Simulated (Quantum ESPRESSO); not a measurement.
# TaTe (R-3m) in Quantum ESPRESSO: single point with RPBE

Aim: the single point of TaTe with RPBE.

Program: Quantum ESPRESSO 7.5. These are calculated values, not measurements. Logs are shortened: lines on timing, memory, paths and dates and some standing lists are left out, and cuts for length are marked.

## Step 1: The structure

Symmetry: R-3m, No. 166, trigonal system. The conventional cell has a = 6.081 Å, b = 6.081 Å, c = 9.363 Å, α = 90.00°, β = 90.00°, γ = 120.00°. Around Ta (site symmetry 3m) lie 1 Ta at 1.71 Å and 1 Te at 1.86 Å. Te (site symmetry 3m) has 1 Ta at 1.86 Å as nearest neighbours.

The cell was built by a generator and needn't be a form met in nature.

## Step 2: Single point, RPBE

The input, run.py:

```python
import numpy as np
from ase.calculators.espresso import Espresso, EspressoProfile
from ase.io import read

atoms = read('POSCAR')

input_data = {
    'control': {'calculation': 'scf', 'prefix': 'pwscf', 'outdir': './tmp', 'tprnfor': True, 'tstress': True, 'disk_io': 'nowf'},
    'system': {'ecutwfc': 80.0, 'nbnd': 39, 'input_dft': 'rpbe', 'occupations': 'smearing', 'smearing': 'fd', 'degauss': 0.00367493},
    'electrons': {'conv_thr': 8e-10, 'electron_maxstep': 120, 'mixing_beta': 0.5, 'mixing_mode': 'TF', 'diagonalization': 'rmm-davidson'},
}
pseudopotentials = {'Te': 'Te.upf', 'Ta': 'Ta.upf'}
profile = EspressoProfile(command='pw.x', pseudo_dir='pseudo')
dft = Espresso(profile=profile, input_data=input_data, pseudopotentials=pseudopotentials, kpts=(6, 6, 6), koffset=(0, 0, 0))
atoms.calc = dft

print(f'energy {atoms.get_potential_energy():.8f} eV')
print('forces (eV/A)')
print(np.round(atoms.get_forces(), 6))
print('stress (eV/A^3, Voigt)')
print(np.round(atoms.get_stress(), 8))
print(f'Fermi level {dft.get_fermi_level():.4f} eV')
```

The input, POSCAR:

```
TaTe
1.0
    3.0405338800      1.7554530600      3.1209618300
   -3.0405338800      1.7554530600      3.1209618300
    0.0000000000     -3.5109061100      3.1209618300
Ta Te
2 2
Direct
    0.0914778500      0.0914778500      0.0914778500
    0.9085221500      0.9085221500      0.9085221500
    0.7094996800      0.7094996800      0.7094996800
    0.2905003200      0.2905003200      0.2905003200
```

Potentials or basis: PseudoDojo 0.4.1 SR PBE standard.

On the command line:

```sh
OMP_NUM_THREADS=1 python run.py
```

Standard output:

```text
energy -9218.16593994 eV
forces (eV/A)
[[  0.         0.         1.335633]
 [ -0.         0.        -1.335633]
 [ -0.         0.       -43.235394]
 [  0.        -0.        43.235394]]
stress (eV/A^3, Voigt)
[ 0.00786402  0.00786402 -2.38832077 -0.          0.         -0.        ]
Fermi level 12.9541 eV
```

espresso.pwi:

```text
&CONTROL
   calculation      = 'scf'
   tstress          = .true.
   tprnfor          = .true.
   outdir           = './tmp'
   prefix           = 'pwscf'
   disk_io          = 'nowf'
   pseudo_dir       = 'pseudo'
/
&SYSTEM
   nbnd             = 39
   ecutwfc          = 80.0
   occupations      = 'smearing'
   degauss          = 0.00367493
   smearing         = 'fd'
   input_dft        = 'rpbe'
   ntyp             = 2
   nat              = 4
   ibrav            = 0
/
&ELECTRONS
   electron_maxstep = 120
   conv_thr         = 8e-10
   mixing_mode      = 'TF'
   mixing_beta      = 0.5
   diagonalization  = 'rmm-davidson'
/
&IONS
/
&CELL
/
&FCP
/
&RISM
/
ATOMIC_SPECIES
Ta 180.94788 Ta.upf
Te 127.6 Te.upf

K_POINTS automatic
6 6 6  0 0 0

CELL_PARAMETERS angstrom
3.04053388000000 1.75545306000000 3.12096183000000
-3.04053388000000 1.75545306000000 3.12096183000000
0.00000000000000 -3.51090611000000 3.12096183000000

ATOMIC_POSITIONS angstrom
Ta -0.0000000000 0.0000000009 0.8564966344  
Ta 0.0000000000 0.0000000091 8.5063888556  
Te 0.0000000000 0.0000000071 6.6429642590  
Te 0.0000000000 0.0000000029 2.7199212310
```

espresso.pwo:

```text
This program is part of the open-source Quantum ESPRESSO suite
     for quantum simulation of materials; please cite
         "P. Giannozzi et al., J. Phys.:Condens. Matter 21 395502 (2009);
         "P. Giannozzi et al., J. Phys.:Condens. Matter 29 465901 (2017);
         "P. Giannozzi et al., J. Chem. Phys. 152 154105 (2020);
     in publications or presentations arising from this work. More details at

Warning: card &CELL ignored
Warning: card &FCP ignored
Warning: card &RISM ignored

     IMPORTANT: XC functional enforced from input :
     Exchange-correlation= RPBE
                           (   1   4  44   4   0   0   0)
     Any further DFT definition will be discarded
     Please, verify this is what you really want

     Message from routine setup:
     using ibrav=0 with symmetry is DISCOURAGED, use correct ibrav instead

     G-vector sticks info
     --------------------
     sticks:   dense  smooth     PW     G-vecs:    dense   smooth      PW
     Sum        1983    1983    565                65271    65271    9827

     Using Slab Decomposition

     bravais-lattice index     =            0
     lattice parameter (alat)  =       8.8771  a.u.
     unit-cell volume          =     674.4898 (a.u.)^3
     number of atoms/cell      =            4
     number of atomic types    =            2
     number of electrons       =        58.00
     number of Kohn-Sham states=           39
     kinetic-energy cutoff     =      80.0000  Ry
     charge density cutoff     =     320.0000  Ry
     scf convergence threshold =      8.0E-10
     mixing beta               =       0.5000
     number of iterations used =            8  TF        mixing
     Exchange-correlation= RPBE
                           (   1   4  44   4   0   0   0)
[... 320 lines left out ...]
    15.2019  15.9820  17.6858  17.6913  18.6872  19.0747  20.6000
[... 35 lines left out ...]
   -56.9881 -53.6281 -29.8588 -26.4130 -25.5016 -25.5012 -25.4657 -25.4636
   -25.0041 -25.0026 -24.9984 -24.9969 -24.4670 -22.4249 -22.4115 -20.0037
   -19.9900 -17.2546   1.0575   2.1469   6.7764   7.1536   8.3609   8.9246
     9.9475  10.4015  10.9744  11.9719  12.7933  13.2629  14.2703  14.7962
    15.9887  16.0888  17.4156  18.0337  18.6617  19.8407  20.2644

          k =-0.1287 0.5203 0.0836 (  8147 PWs)   bands (ev):

   -56.9882 -53.6279 -29.8593 -26.4127 -25.5017 -25.5011 -25.4658 -25.4641
   -25.0048 -25.0022 -24.9988 -24.9962 -24.4674 -22.4212 -22.4110 -20.0044
   -19.9940 -17.2527   0.8654   2.3622   6.6780   7.4224   8.2222   8.6219
     9.8706  10.5193  11.4225  11.9383  12.4559  13.1419  14.6074  15.4242
    15.9842  16.1993  17.2713  18.1874  18.9626  19.1714  19.9753

          k =-0.1287 0.3717 0.1672 (  8143 PWs)   bands (ev):

   -56.9883 -53.6277 -29.8601 -26.4133 -25.5016 -25.5001 -25.4674 -25.4647
   -25.0048 -25.0020 -24.9991 -24.9962 -24.4664 -22.4169 -22.4071 -20.0083
   -19.9984 -17.2517   0.8109   2.3009   6.6992   7.4630   8.0725   8.7675
    10.3363  10.4581  11.6516  11.8155  12.3364  13.5976  14.2896  15.2432
    15.8062  16.1958  17.7393  18.0810  18.5253  18.9302  20.1476
[... 11 lines left out ...]
   -56.9881 -53.6281 -29.8587 -26.4136 -25.5018 -25.5008 -25.4661 -25.4634
   -25.0049 -25.0024 -24.9986 -24.9961 -24.4667 -22.4247 -22.4116 -20.0039
   -19.9903 -17.2534   0.9639   2.2494   6.7738   7.3101   8.2708   8.8726
     9.6354  10.9204  11.2092  11.5419  12.6269  13.1548  14.1360  15.0663
    15.5286  16.2586  17.5710  18.5520  19.0812  19.6586  20.2627

          k = 0.5150-0.0000-0.2509 (  8160 PWs)   bands (ev):

   -56.9882 -53.6278 -29.8595 -26.4140 -25.5017 -25.4999 -25.4677 -25.4640
   -25.0052 -25.0010 -25.0001 -24.9958 -24.4658 -22.4214 -22.4068 -20.0086
   -19.9938 -17.2528   1.0204   2.0631   6.5969   7.4554   7.9401   9.3332
    10.0842  10.9917  11.2275  12.1217  12.5792  12.8849  13.4571  15.1183
    15.7555  16.2603  17.6852  18.5095  19.0023  19.7165  19.8507
[... 51 lines left out ...]
   -56.9877 -53.6287 -29.8569 -26.4137 -25.5023 -25.5023 -25.4627 -25.4627
   -25.0025 -25.0025 -24.9985 -24.9985 -24.4681 -22.4258 -22.4258 -19.9890
   -19.9890 -17.2536   0.6799   2.8439   7.5406   7.5406   8.1736   8.1736
     9.4432   9.8959  11.3261  11.3261  11.5383  13.3911  13.3911  15.8338
    15.8338  16.3790  18.8815  18.8815  20.0919  20.5076  20.5076

     the Fermi energy is    12.9541 ev

!    total energy              =    -677.52275926 Ry
     estimated scf accuracy    <          1.6E-10 Ry
     smearing contrib. (-TS)   =      -0.00128545 Ry
     internal energy E=F+TS    =    -677.52147381 Ry

     The total energy is F=E-TS. E is the sum of the following terms:
     one-electron contribution =    -313.39825781 Ry
     hartree contribution      =     178.67287416 Ry
     xc contribution           =    -159.95257556 Ry
     ewald contribution        =    -382.84351460 Ry

     convergence has been achieved in  15 iterations

     Forces acting on atoms (cartesian axes, Ry/au):

     atom    1 type  1   force =     0.00000000    0.00000000    0.05194785
     atom    2 type  1   force =    -0.00000000    0.00000000   -0.05194785
     atom    3 type  2   force =    -0.00000000    0.00000000   -1.68158923
     atom    4 type  2   force =     0.00000000   -0.00000000    1.68158923

     Total force =     2.379261     Total SCF correction =     0.000067

     Computing stress (Cartesian axis) and pressure

          total   stress  (Ry/bohr**3)                   (kbar)     P=     1267.10
  -0.00008565   0.00000000  -0.00000000          -12.60        0.00       -0.00
  -0.00000000  -0.00008565   0.00000000           -0.00      -12.60        0.00
  -0.00000000   0.00000000   0.02601210           -0.00        0.00     3826.51

=------------------------------------------------------------------------------=
   JOB DONE.
=------------------------------------------------------------------------------=
```

It took 83 s on 1 thread of AMD EPYC 9R45 (Zen 5), shared host; peak memory 0.31 GiB.

Results:

```
Free energy            : -9218.1667 eV
Pressure               : 126.7 GPa
Largest force          : 43.235 eV/Å
Band gap on the k mesh : none (metal or under the smearing width)
```

Forces in eV/Å, atoms in the order of the input:
```
Ta    0.000   0.000   1.336
Ta    0.000   0.000  -1.336
Te    0.000   0.000 -43.235
Te    0.000   0.000  43.235
```

Caveat: the potentials were made for another functional, which shifts forces and pressure; the pressure on the cell as given is tens of GPa. The run has no spin-orbit coupling, so splittings on Ta, Te are missing.

## Step 3: For comparison

An earlier run on the cell as given: functional PBE; potentials or basis SSSP 1.3 efficiency PBE; cutoff 748 eV; density cutoff 5987 eV; k mesh 6 × 6 × 6; occupations fermi-dirac, width 0.05 eV; no spin polarisation.

* Pressure: 142.3 GPa
* Largest force: 48.464 eV/Å
* Band gap on the k mesh: none (metal or under the smearing width)
